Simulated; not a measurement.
# TiWC2: from a guess to a relaxed structure, part 3 of 4

Aim: relax a trial structure of TiWC2 and see where it ends.

DFT PBE, scalar-relativistic, plane waves, PAW. The steps go on from the part before.

**5. Relaxation on the finer mesh**

The end of the coarse run is made exact in the group found at a tolerance of 0.06 Å and reduced to its primitive cell.

Contents of input.yaml:

```yaml
crystal:
  lattice:
    - [-1.9834007699, 2.7184838157, 2.7338743787]
    - [1.9834007699, -2.7184838157, 2.7338743787]
    - [1.9834007699, 2.7184838157, -2.7338743787]
  atoms:
    - { symbol: Ti, position: [0.5, 0.5, 0.0] }
    - { symbol: W, position: [0.0, 0.0, 0.0] }
    - { symbol: C, position: [0.872416197, 0.5, 0.372416197] }
    - { symbol: C, position: [0.127583803, 0.5, 0.627583803] }
basis:
  ecutwfc: 420
kpoints:
  mp_grid: { grid: [14, 14, 14] }
hamiltonian:
  xc: pbe
scf:
  occupations: { method: gaussian, width: 0.1 }
output:
  forces: true
  stress: true
  eigenvalues: true
  write_density: true
  write_potential: true
  elf: true
  volumetric_format: npy
relax:
  adjacent_minimum: "off"
  f_tol: 0.01
  max_steps: 80
  cell: { stress_tol: 0.05 }
```

Command:

```console
$ dft run input.yaml --threads 1 --pin off --max-ram 2560MiB --backend cpu --events-out ev --progress --plain --runs-dir out
```

Output:

```text
Warning: RAYON_NUM_THREADS=1 ignored (pool sized by the plan → 1); use --threads N
Engine: dft, x86_64-unknown-linux-gnu
Pseudopotentials: kind: paw
Pseudopotential: Ti, paw, valence charge 12, recommended cutoff 420 eV (normal), Ti.paw
Pseudopotential: W, paw, valence charge 14, recommended cutoff 420 eV (normal), W.paw
Pseudopotential: C, paw, valence charge 4, recommended cutoff 420 eV (normal), C.paw
Functional definition: PBE
  parameter kappa = 0.804
  parameter beta = 0.06672455060314922
  exchange = pbe_x(kappa = kappa, mu = beta*pi^2/3)
  correlation = pbe_c(beta = beta)
Crystal: 4 atoms, lattice volume = 58.962 Å³
Basis set: ecut = 420 eV, 1171 PW (Γ), exchange–correlation on 60×60×60 points (8 copies of the dense FFT grid, shifted against one another)
Bands: 21, of which v1, the nominal top of the filled ones, is band 17 counted from 1 (16 counted from 0)
Symmetry: 8 space group operations
Space group: Immm (ITA 71), of the structure as read, at distance tolerance 3.9e-5 Å
k-points: 428 of 2744
Non-local potential: Ti, projectors of the file, l = 0: 3, l = 1: 2, l = 2: 3, l = 3: 1
Non-local potential: W, projectors of the file, l = 0: 3, l = 1: 2, l = 2: 2, l = 3: 1
Non-local potential: C, projectors of the file, l = 0: 2, l = 1: 2, l = 2: 1
PAW form: soft (Blöchl's): semilocal exchange-correlation on the pseudo side does not see the compensation charge
PAW one-centre angular grid: Ti, 590 points (default); XC on 64 Gauss nodes
PAW one-centre angular grid: W, 590 points (default); XC on 64 Gauss nodes
PAW one-centre angular grid: C, 110 points (default); XC on 64 Gauss nodes
Initial density: superposition of atomic densities (neutral atoms: chi_scale 0, normalization atom), corrected by the library's trained network
Initial wavefunctions: pseudopotential atomic-orbital guess
Functional: x = pbe(κ = 0.804, μ = 0.2195149727645171), c = pbe(β = 0.06672455060314922)
SCF iter   1: F=—  HF=-13382.375971 eV  |F-HF|=—  |Δ(HF+E_count)|=         —  Δρ=1.38e-2  dr2=1.76e-1  ethr=1.77e-3  ⟨swp⟩=4.5  Hψ=39438  notcnv=0
preconditioner: auto → Kerker (q_TF=auto, 2.489 Å⁻¹)  [metal: Δε(μ)=0.002 eV  Ē_g=6.094 eV  σ=0.100 eV  W_gap=0.01  n_scr=16 (ndim 8)  ℏωp=20.5 eV  f_vac=0.000  D(μ)=3.20/eV (n_scr^D=32)]
SCF iter   2: F=—  HF=-13382.359955 eV  |F-HF|=—  |Δ(HF+E_count)|=   1.60e-2  Δρ=6.57e-3  dr2=4.01e-2  ethr=5.19e-4  ⟨swp⟩=1.0  Hψ=12415  notcnv=0
SCF iter   3: F=—  HF=-13382.354932 eV  |F-HF|=—  |Δ(HF+E_count)|=   5.02e-3  Δρ=1.13e-3  dr2=1.21e-3  ethr=1.18e-4  ⟨swp⟩=1.8  Hψ=9728  notcnv=0
SCF iter   4: F=—  HF=-13382.354727 eV  |F-HF|=—  |Δ(HF+E_count)|=   2.05e-4  Δρ=3.05e-4  dr2=6.79e-5  ethr=3.55e-6  ⟨swp⟩=2.2  Hψ=11920  notcnv=0
SCF iter   5: F=—  HF=-13382.354729 eV  |F-HF|=—  |Δ(HF+E_count)|=   1.45e-6  Δρ=1.06e-4  dr2=8.26e-6  ethr=2.00e-7  ⟨swp⟩=2.0  Hψ=13916  notcnv=0
SCF iter   6: F=—  HF=-13382.354728 eV  |F-HF|=—  |Δ(HF+E_count)|=   2.38e-7  Δρ=2.77e-5  dr2=5.36e-7  ethr=2.43e-8  ⟨swp⟩=2.0  Hψ=12465  notcnv=0
SCF iter   7: F=-13382.354728 eV  HF=-13382.354728 eV  |F-HF|=2.29e-9  |Δ(HF+E_count)|=   8.59e-8  Δρ=7.01e-6  dr2=3.20e-8  ethr=2.94e-10  ⟨swp⟩=10.1  Hψ=62192  notcnv=0
SCF 1 converged in 7 iterations: F = -13382.354728 eV  dr2 = 3.20e-8
relax step   1: F+E_penalty+E_count = -13382.35472845 eV  Δ(F+E_penalty+E_count) = +0.000e0 eV  max|allowed force component| = 7.830e-2 eV/Å  Δτ_max = 0.0000 Å  P = +0.058 GPa  Ω = 58.962 Å³  (7 SCF iters, dr2 threshold 1.00e-7 eV, accepted)
Crystal: 4 atoms, lattice volume = 58.921 Å³
Initial density: handed on by an earlier stage of this run
Initial wavefunctions: those handed on with the density
iter 1 solved again at ethr=5.84e-7 eV; its pass at ethr=3.10e-3 eV (dr2=1.99e-4 eV) is discarded
SCF iter   1: F=—  HF=-13382.355088 eV  |F-HF|=—  |Δ(HF+E_count)|=         —  Δρ=4.53e-4  dr2=2.23e-4  ethr=5.84e-7  ⟨swp⟩=2.0  Hψ=53014  notcnv=0
preconditioner: auto → Kerker (q_TF=auto, 2.489 Å⁻¹)  [metal: Δε(μ)=0.001 eV  Ē_g=6.095 eV  σ=0.100 eV  W_gap=0.00  n_scr=16 (ndim 8)  ℏωp=20.5 eV  f_vac=0.000  D(μ)=3.21/eV (n_scr^D=32)]
SCF iter   2: F=—  HF=-13382.355056 eV  |F-HF|=—  |Δ(HF+E_count)|=   3.20e-5  Δρ=2.19e-4  dr2=4.88e-5  ethr=5.84e-7  ⟨swp⟩=1.1  Hψ=9045  notcnv=0
SCF iter   3: F=—  HF=-13382.355044 eV  |F-HF|=—  |Δ(HF+E_count)|=   1.24e-5  Δρ=4.93e-5  dr2=2.44e-6  ethr=1.43e-7  ⟨swp⟩=2.2  Hψ=11505  notcnv=0
iter 4 did not close the SCF: its close was put off for the readings that it lacked (scf_convergence_deferred on its scf_iter line)
SCF iter   4: F=-13382.355043 eV  HF=-13382.355043 eV  |F-HF|=1.49e-8  |Δ(HF+E_count)|=   6.42e-7  Δρ=1.35e-5  dr2=9.23e-8  ethr=7.17e-9  ⟨swp⟩=2.0  Hψ=12385  notcnv=0
iter 5 did not close the SCF: its close was put off for the readings that it lacked (scf_convergence_deferred on its scf_iter line)
SCF iter   5: F=-13382.355043 eV  HF=-13382.355043 eV  |F-HF|=6.68e-9  |Δ(HF+E_count)|=  2.36e-11  Δρ=4.04e-6  dr2=1.32e-8  ethr=2.71e-10  ⟨swp⟩=2.2  Hψ=13992  notcnv=0
SCF iter   6: F=-13382.355043 eV  HF=-13382.355043 eV  |F-HF|=6.00e-11  |Δ(HF+E_count)|=  9.33e-10  Δρ=8.56e-7  dr2=3.73e-10  ethr=3.87e-11  ⟨swp⟩=6.4  Hψ=51533  notcnv=0
SCF 2 converged in 6 iterations: F = -13382.355043 eV  dr2 = 3.73e-10
relax step   2: F+E_penalty+E_count = -13382.35504340 eV  Δ(F+E_penalty+E_count) = -3.149e-4 eV  max|allowed force component| = 3.476e-2 eV/Å  Δτ_max = 0.0008 Å  P = +0.083 GPa  Ω = 58.921 Å³  energy of the carried Pulay correction = +5.029e-5 eV  (6 SCF iters, dr2 threshold 4.00e-7 eV, accepted)
Crystal: 4 atoms, lattice volume = 58.960 Å³
iter 1 solved again at ethr=3.31e-7 eV; its pass at ethr=3.10e-3 eV (dr2=1.13e-4 eV) is discarded
SCF iter   1: F=—  HF=-13382.355061 eV  |F-HF|=—  |Δ(HF+E_count)|=         —  Δρ=3.18e-4  dr2=1.16e-4  ethr=3.31e-7  ⟨swp⟩=3.0  Hψ=54069  notcnv=0
preconditioner: auto → Kerker (q_TF=auto, 2.489 Å⁻¹)  [metal: Δε(μ)=0.001 eV  Ē_g=6.094 eV  σ=0.100 eV  W_gap=0.00  n_scr=16 (ndim 8)  ℏωp=20.5 eV  f_vac=0.000  D(μ)=3.20/eV (n_scr^D=32)]
SCF iter   2: F=—  HF=-13382.355051 eV  |F-HF|=—  |Δ(HF+E_count)|=   1.04e-5  Δρ=1.40e-4  dr2=2.21e-5  ethr=3.31e-7  ⟨swp⟩=1.1  Hψ=9036  notcnv=0
SCF iter   3: F=—  HF=-13382.355042 eV  |F-HF|=—  |Δ(HF+E_count)|=   8.79e-6  Δρ=2.93e-5  dr2=7.27e-7  ethr=6.51e-8  ⟨swp⟩=1.7  Hψ=10165  notcnv=0
iter 4 did not close the SCF: its close was put off for the readings that it lacked (scf_convergence_deferred on its scf_iter line)
SCF iter   4: F=-13382.355042 eV  HF=-13382.355042 eV  |F-HF|=1.42e-8  |Δ(HF+E_count)|=   2.03e-7  Δρ=8.09e-6  dr2=3.89e-8  ethr=2.14e-9  ⟨swp⟩=2.0  Hψ=12108  notcnv=0
iter 5 did not close the SCF: its close was put off for the readings that it lacked (scf_convergence_deferred on its scf_iter line)
SCF iter   5: F=-13382.355042 eV  HF=-13382.355042 eV  |F-HF|=1.94e-9  |Δ(HF+E_count)|=   2.71e-9  Δρ=2.69e-6  dr2=5.77e-9  ethr=1.14e-10  ⟨swp⟩=2.2  Hψ=12933  notcnv=0
SCF iter   6: F=-13382.355042 eV  HF=-13382.355042 eV  |F-HF|=4.18e-11  |Δ(HF+E_count)|=  4.17e-10  Δρ=7.35e-7  dr2=3.73e-10  ethr=1.70e-11  ⟨swp⟩=6.1  Hψ=49628  notcnv=0
SCF 3 converged in 6 iterations: F = -13382.355042 eV  dr2 = 3.73e-10
relax step   3: F+E_penalty+E_count = -13382.35504177 eV  Δ(F+E_penalty+E_count) = +1.627e-6 eV  max|allowed force component| = 4.253e-3 eV/Å  Δτ_max = 0.0007 Å  P = -0.032 GPa  Ω = 58.960 Å³  energy of the carried Pulay correction = +3.434e-6 eV  (6 SCF iters, dr2 threshold 9.67e-8 eV, accepted)
Crystal: 4 atoms, lattice volume = 58.940 Å³
iter 1 solved again at ethr=8.37e-9 eV; its pass at ethr=3.10e-3 eV (dr2=2.85e-6 eV) is discarded
SCF iter   1: F=—  HF=-13382.355069 eV  |F-HF|=—  |Δ(HF+E_count)|=         —  Δρ=6.01e-5  dr2=2.75e-6  ethr=8.37e-9  ⟨swp⟩=2.0  Hψ=53031  notcnv=0
preconditioner: auto → Kerker (q_TF=auto, 2.489 Å⁻¹)  [metal: Δε(μ)=0.004 eV  Ē_g=6.097 eV  σ=0.100 eV  W_gap=0.02  n_scr=16 (ndim 8)  ℏωp=20.5 eV  f_vac=0.000  D(μ)=3.20/eV (n_scr^D=32)]
SCF iter   2: F=—  HF=-13382.355069 eV  |F-HF|=—  |Δ(HF+E_count)|=   7.46e-7  Δρ=2.98e-5  dr2=7.00e-7  ethr=8.10e-9  ⟨swp⟩=1.1  Hψ=9237  notcnv=0
SCF iter   3: F=—  HF=-13382.355068 eV  |F-HF|=—  |Δ(HF+E_count)|=   2.11e-7  Δρ=7.20e-6  dr2=5.44e-8  ethr=2.06e-9  ⟨swp⟩=2.3  Hψ=12348  notcnv=0
iter 4 did not close the SCF: its close was put off for the readings that it lacked (scf_convergence_deferred on its scf_iter line)
SCF iter   4: F=-13382.355068 eV  HF=-13382.355068 eV  |F-HF|=6.46e-10  |Δ(HF+E_count)|=   1.30e-8  Δρ=2.11e-6  dr2=3.76e-9  ethr=1.60e-10  ⟨swp⟩=2.0  Hψ=12545  notcnv=0
iter 5 did not close the SCF: its close was put off for the readings that it lacked (scf_convergence_deferred on its scf_iter line)
SCF iter   5: F=-13382.355068 eV  HF=-13382.355068 eV  |F-HF|=1.09e-11  |Δ(HF+E_count)|=  1.44e-10  Δρ=6.90e-7  dr2=2.61e-10  ethr=1.11e-11  ⟨swp⟩=2.1  Hψ=11673  notcnv=0
SCF iter   6: F=-13382.355068 eV  HF=-13382.355068 eV  |F-HF|=5.46e-12  |Δ(HF+E_count)|=  7.28e-11  Δρ=2.06e-7  dr2=2.52e-11  ethr=1.00e-12  ⟨swp⟩=5.0  Hψ=45737  notcnv=0
SCF 4 converged in 6 iterations: F = -13382.355068 eV  dr2 = 2.52e-11
relax step   4: F+E_penalty+E_count = -13382.35506846 eV  Δ(F+E_penalty+E_count) = -2.669e-5 eV  max|allowed force component| = 4.659e-4 eV/Å  Δτ_max = 0.0000 Å  P = +0.007 GPa  Ω = 58.940 Å³  energy of the carried Pulay correction = +2.795e-5 eV  (6 SCF iters, accepted)
Initial wavefunctions: pseudopotential atomic-orbital guess (no wavefunctions were taken with the density)
iter 1 solved again at ethr=5.42e-8 eV; its pass at ethr=3.10e-3 eV (dr2=1.84e-5 eV) is discarded
SCF iter   1: F=—  HF=-13382.355035 eV  |F-HF|=—  |Δ(HF+E_count)|=         —  Δρ=6.33e-6  dr2=3.11e-9  ethr=5.42e-8  ⟨swp⟩=3.8  Hψ=64600  notcnv=0
eigensolver tolerance schedule: the retry pair's looser diagonalisation over-reported the residual by 5934.86 of it (diagonalisation noise at 0.12 of the residual, at the tolerance the schedule requests for it); recorded, not acted on — ethr = c·dr2/N_el stays at c = 1.0e-1
SCF iter   2: F=—  HF=-13382.355035 eV  |F-HF|=—  |Δ(HF+E_count)|=   5.47e-7  Δρ=3.37e-6  dr2=7.47e-10  ethr=9.13e-12  ⟨swp⟩=3.3  Hψ=20650  notcnv=0
iter 3 did not close the SCF: its close was put off for the readings that it lacked (scf_convergence_deferred on its scf_iter line)
SCF iter   3: F=-13382.355035 eV  HF=-13382.355035 eV  |F-HF|=5.82e-11  |Δ(HF+E_count)|=   4.28e-9  Δρ=4.13e-7  dr2=1.68e-11  ethr=2.20e-12  ⟨swp⟩=2.0  Hψ=12894  notcnv=0
iter 4 did not close the SCF: its close was put off for the readings that it lacked (scf_convergence_deferred on its scf_iter line)
SCF iter   4: F=-13382.355035 eV  HF=-13382.355035 eV  |F-HF|=3.64e-12  |Δ(HF+E_count)|=  6.00e-11  Δρ=7.72e-8  dr2=1.47e-12  ethr=1.00e-12  ⟨swp⟩=1.0  Hψ=8988  notcnv=0
iter 5 did not close the SCF: its close was put off for the readings that it lacked (scf_convergence_deferred on its scf_iter line)
SCF iter   5: F=-13382.355035 eV  HF=-13382.355035 eV  |F-HF|=1.82e-12  |Δ(HF+E_count)|=    0.00e0  Δρ=1.36e-8  dr2=1.28e-13  ethr=1.00e-12  ⟨swp⟩=1.0  Hψ=8988  notcnv=0
iter 6 did not close the SCF: its close was put off for the readings that it lacked (scf_convergence_deferred on its scf_iter line)
SCF iter   6: F=-13382.355035 eV  HF=-13382.355035 eV  |F-HF|=3.64e-12  |Δ(HF+E_count)|=  3.64e-12  Δρ=5.27e-9  dr2=1.56e-14  ethr=1.00e-12  ⟨swp⟩=1.0  Hψ=8988  notcnv=0
SCF iter   7: F=-13382.355035 eV  HF=-13382.355035 eV  |F-HF|=7.28e-12  |Δ(HF+E_count)|=  1.82e-12  Δρ=2.20e-9  dr2=2.09e-15  ethr=1.00e-12  ⟨swp⟩=3.1  Hψ=29743  notcnv=0
SCF 5 converged in 7 iterations: F = -13382.355035 eV  dr2 = 2.09e-15
relax step   5: F+E_penalty+E_count = -13382.35503490 eV  Δ(F+E_penalty+E_count) = +3.355e-5 eV  max|allowed force component| = 5.240e-4 eV/Å  Δτ_max = 0.0000 Å  P = +0.006 GPa  Ω = 58.940 Å³  stress off target by 4.80e-2 GPa  SCF on the basis re-selected at this cell (its energy is not comparable with the rows above)  (7 SCF iters)
basis re-selected at this cell: Δ(F+E_penalty+E_count) = +3.355e-5 eV, ΔP = -0.001 GPa vs the last step (what re-selecting the basis moved, of the pressure what is left beyond the Pulay correction that the steps carried, after the strain that the cell walked since its last selection, with what the two solves' SCF thresholds leave and, on support functions, any second-order correction that the steps lacked; it is no measure of the basis error at this ecutwfc). This SCF's stress stands 4.80e-2 GPa from its target on what of the cell is left free (relax.cell.stress_tol is 5.00e-2 GPa) and its largest allowed force component is 5.24e-4 eV/Å (relax.f_tol is 1.00e-2 eV/Å): within both
SCF converged after 7 iterations
Free energy (F): -13382.355035 eV
Harris-Foulkes:  -13382.355035 eV  (|F-HF|=7.28e-12)
Internal energy: -13382.339047 eV  (E = F + TS)
E sigma→0 (E₀):  -13382.347041 eV
Entropy (-TS):   -0.015988 eV (-3.997 meV/atom)
Fermi energy:    11.469066 eV
--- Per-component energies (eV) ---
  E_band       = -386.700530
  E_kinetic    = 896.555504
  E_local      = -2250.004679  (includes V_loc(G=0)·N_el)
  E_nonlocal   = 65.093618
  E_hartree    = 842.787257
  E_xc         = -457.460287
  E_vxc        = -475.701240  (∫ρ·V_xc dr)
  E_paw        = -9807.977315  (= ΣΔE_a)
  E_vpaw       = -308.218300  (= ΣTr[D̂ρ^β])
  E_aug_tail   = 0.000054  (compensation charges beyond the density's cutoff)
  E_ewald      = -2671.333199
  E_smearing   = -0.015988  (= −TS)
  E_closure    = 0.000000  (closes the sum)
  Σ components = -13382.355035   (vs F -13382.355035, Δ=0.00e0)
--- Forces (eV/Å), atoms counted from 1 ---
  atom   1  Ti    -0.00000000     0.00000000     0.00000000
  atom   2  W      0.00000000     0.00000000    -0.00000000
  atom   3  C     -0.00000000    -0.00052402    -0.00000000
  atom   4  C      0.00000000     0.00052402     0.00000000
  max |Σ_I F_I| component: 3.28e-28 eV/Å
--- Stress (GPa, compression-positive) ---
        0.048014      -0.000000       0.000000
       -0.000000      -0.023443      -0.000000
        0.000000      -0.000000      -0.005310
  P = ⅓ Tr σ = 0.0064 GPa (0.064 kbar)
--- Band table (eV; the first three rows and the last of 428) ---
  k-point 0: bands = ["-62.2813", "-45.5864", "-26.7875", "-26.5425", "-26.4974", "-21.9128", "-21.8671", "-21.7781", "-4.4458", "5.0889", "5.5690", "7.4400", "8.1254", "8.2663", "8.6448", "8.6662", "9.9542", "10.7827", "13.5938", "14.0088", "14.2289"]
  k-point 1: bands = ["-62.2813", "-45.5864", "-26.7899", "-26.5425", "-26.4975", "-21.9134", "-21.8671", "-21.7783", "-4.3802", "4.8559", "5.6943", "7.6453", "7.7832", "8.3878", "8.4312", "8.6974", "10.2631", "10.8307", "13.5593", "14.0139", "14.1324"]
  k-point 2: bands = ["-62.2813", "-45.5863", "-26.7967", "-26.5428", "-26.4980", "-21.9151", "-21.8672", "-21.7789", "-4.1894", "4.3988", "5.9670", "7.2608", "7.5562", "8.3292", "8.6749", "8.7632", "10.9145", "10.9471", "13.3176", "14.0309", "14.0429"]
  k-point 427: bands = ["-62.2811", "-45.5859", "-26.7916", "-26.5518", "-26.5067", "-21.9141", "-21.8698", "-21.7823", "-4.2360", "4.4833", "6.3882", "6.6432", "8.0456", "8.1751", "9.0960", "10.3369", "10.9176", "11.5202", "12.6186", "13.3819", "13.7093"]
--- Relaxed structure (4 steps of the walk, 4 accepted, 1 SCFs on fresh bases) ---
  F+E_penalty+E_count = -13382.35503490 eV   max|allowed force component| = 5.240e-4 eV/Å   (the final SCF, on the basis selected at the relaxed cell)
  cell:  # Å, volume = 58.9396 Å³
    - [-1.9831935075528802, 2.72264014419264, 2.728928724201684]
    - [1.9831935075528802, -2.72264014419264, 2.728928724201684]
    - [1.9831935075528802, 2.72264014419264, -2.728928724201684]
  atoms:
    - { symbol: Ti, position: [0.5000000000000001, 0.5000000000000001, -1.0126442771805228e-20] }
    - { symbol: W, position: [-1.0126442771805222e-20, 5.5036646188842246e-36, -1.0126442771805228e-20] }
    - { symbol: C, position: [0.872696296859355, 0.5, 0.3726962968593551] }
    - { symbol: C, position: [0.12730370314064485, 0.49999999999999994, 0.6273037031406449] }
```

It took 8.7 min on 1 thread of Intel Xeon at 2.50GHz (Skylake/Cascade Lake), shared host; peak memory 0.74 GiB.

The steps of the relaxation:

| step | energy from step 1 (eV/cell) | largest force component (eV/Å) | pressure (GPa) | volume (Å³) |
| --- | --- | --- | --- | --- |
| 1 | 0.0000 | 0.0783 | 0.06 | 58.96 |
| 2 | -0.0003 | 0.0348 | 0.08 | 58.92 |
| 3 | -0.0003 | 0.0043 | -0.03 | 58.96 |
| 4 | -0.0003 | 0.0005 | 0.01 | 58.94 |
| 5 | -0.0003 | 0.0005 | 0.01 | 58.94 |

Step 1 is the start. Step 5 repeats the geometry before it on a plane-wave basis chosen anew for that cell, so its energy need not be comparable with the rows above.

Lengths and angles in the start's conventional setting:

|  | before | after | change |
| --- | --- | --- | --- |
| a (Å) | 3.967 | 3.966 | 0.0 % |
| b (Å) | 5.437 | 5.445 | +0.2 % |
| c (Å) | 5.468 | 5.458 | -0.2 % |
| volume (Å³/atom) | 14.74 | 14.73 | 0.0 % |
| shortest distance (Å) | 1.387 | 1.386 | -0.1 % |
| space group (0.01 Å) | Immm | Immm | same |

The run keeps the 8 symmetry operations of the start, so it could not have lowered the symmetry.

The maps below are laid out on this run's own conventional cell (a, b, c = 3.966, 5.445, 5.458 Å).

Density in a lattice plane of the grid's cell (edges 5.45 and 5.46 Å, at 0.000 of the third edge), which holds Ti and W and C.

Ten even steps from '0' (0.05 e/Å³) to '9' (10.19 e/Å³):
```
444200000000000000000244
432100000000000000000123
110000000000000000000001
000000000000000000000000
000000000000000000000000
000000000000000000000000
100000000000000000000000
431000000000000000000013
874100011111111111000147
996200111111111111100269
874100011111111111000147
431000000000000000000013
100000000000000000000000
000000000000000000000000
000000000000000000000000
000000000000000000000000
110000000000000000000001
432100000000000000000123
444200000000000000000244
344210000000000000001244
```
Columns run along the first of these edges and rows up along the second, over one cell in 24 and 20 even steps from the bottom left corner. Atoms in the plane (fractional): Ti at (0.00, 0.50), W at (0.00, 0.00), C at (0.37, 0.50), C at (0.63, 0.50).

ELF in the same plane.

Ten even steps from ' ' (0.00) to '@' (0.87):
```
--++####==::--==++++==========++++==--::==####++
####**==::::::--------::::::--------::::::==**##
##**==::::::::::::..............::::::::::::==**
++++==--::::........          ........::::--==++
++++++==--::::......................::::--==++++
----::::::::--======----------======--::::::::--
++==--....--**####**++++++++++**####**--....--==
####++--..++%%%%##++**##%%##**++##%%%%++..--++##
::==**++::++@@%%++::==%%@@%%==::++%%@@++::++**==
  ..****--**@@%%--  ::%%@@%%::  --%%@@**--****..
::==**++::++@@%%++::==%%@@%%==::++%%@@++::++**==
####++--..++%%%%##++**##%%##**++##%%%%++..--++##
++==--....--**####**++++++++++**####**--....--==
----::::::::--======----------======--::::::::--
++++++==--::::......................::::--==++++
++++==--::::........          ........::::--==++
##**==::::::::::::..............::::::::::::==**
####**==::::::--------::::::--------::::::==**##
--++####==::--==++++==========++++==--::==####++
  ::##%%++----++++**++++++++++**++++----++%%##::
```
Columns run along the first of these edges and rows up along the second, over one cell in 24 and 20 even steps from the bottom left corner. Atoms in the plane (fractional): Ti at (0.00, 0.50), W at (0.00, 0.00), C at (0.37, 0.50), C at (0.63, 0.50).

Both are smooth fields of the valence electrons: close to the nuclei they are not physical.

The highest ELF values outside the cores: 0.88 beside C, off the lines to its neighbours, 0.8 Å from C; 0.87 on the C–C line, 0.7 Å from C; 0.53 between the atoms, 1.9 Å from W.

[end of part 3 of 4]
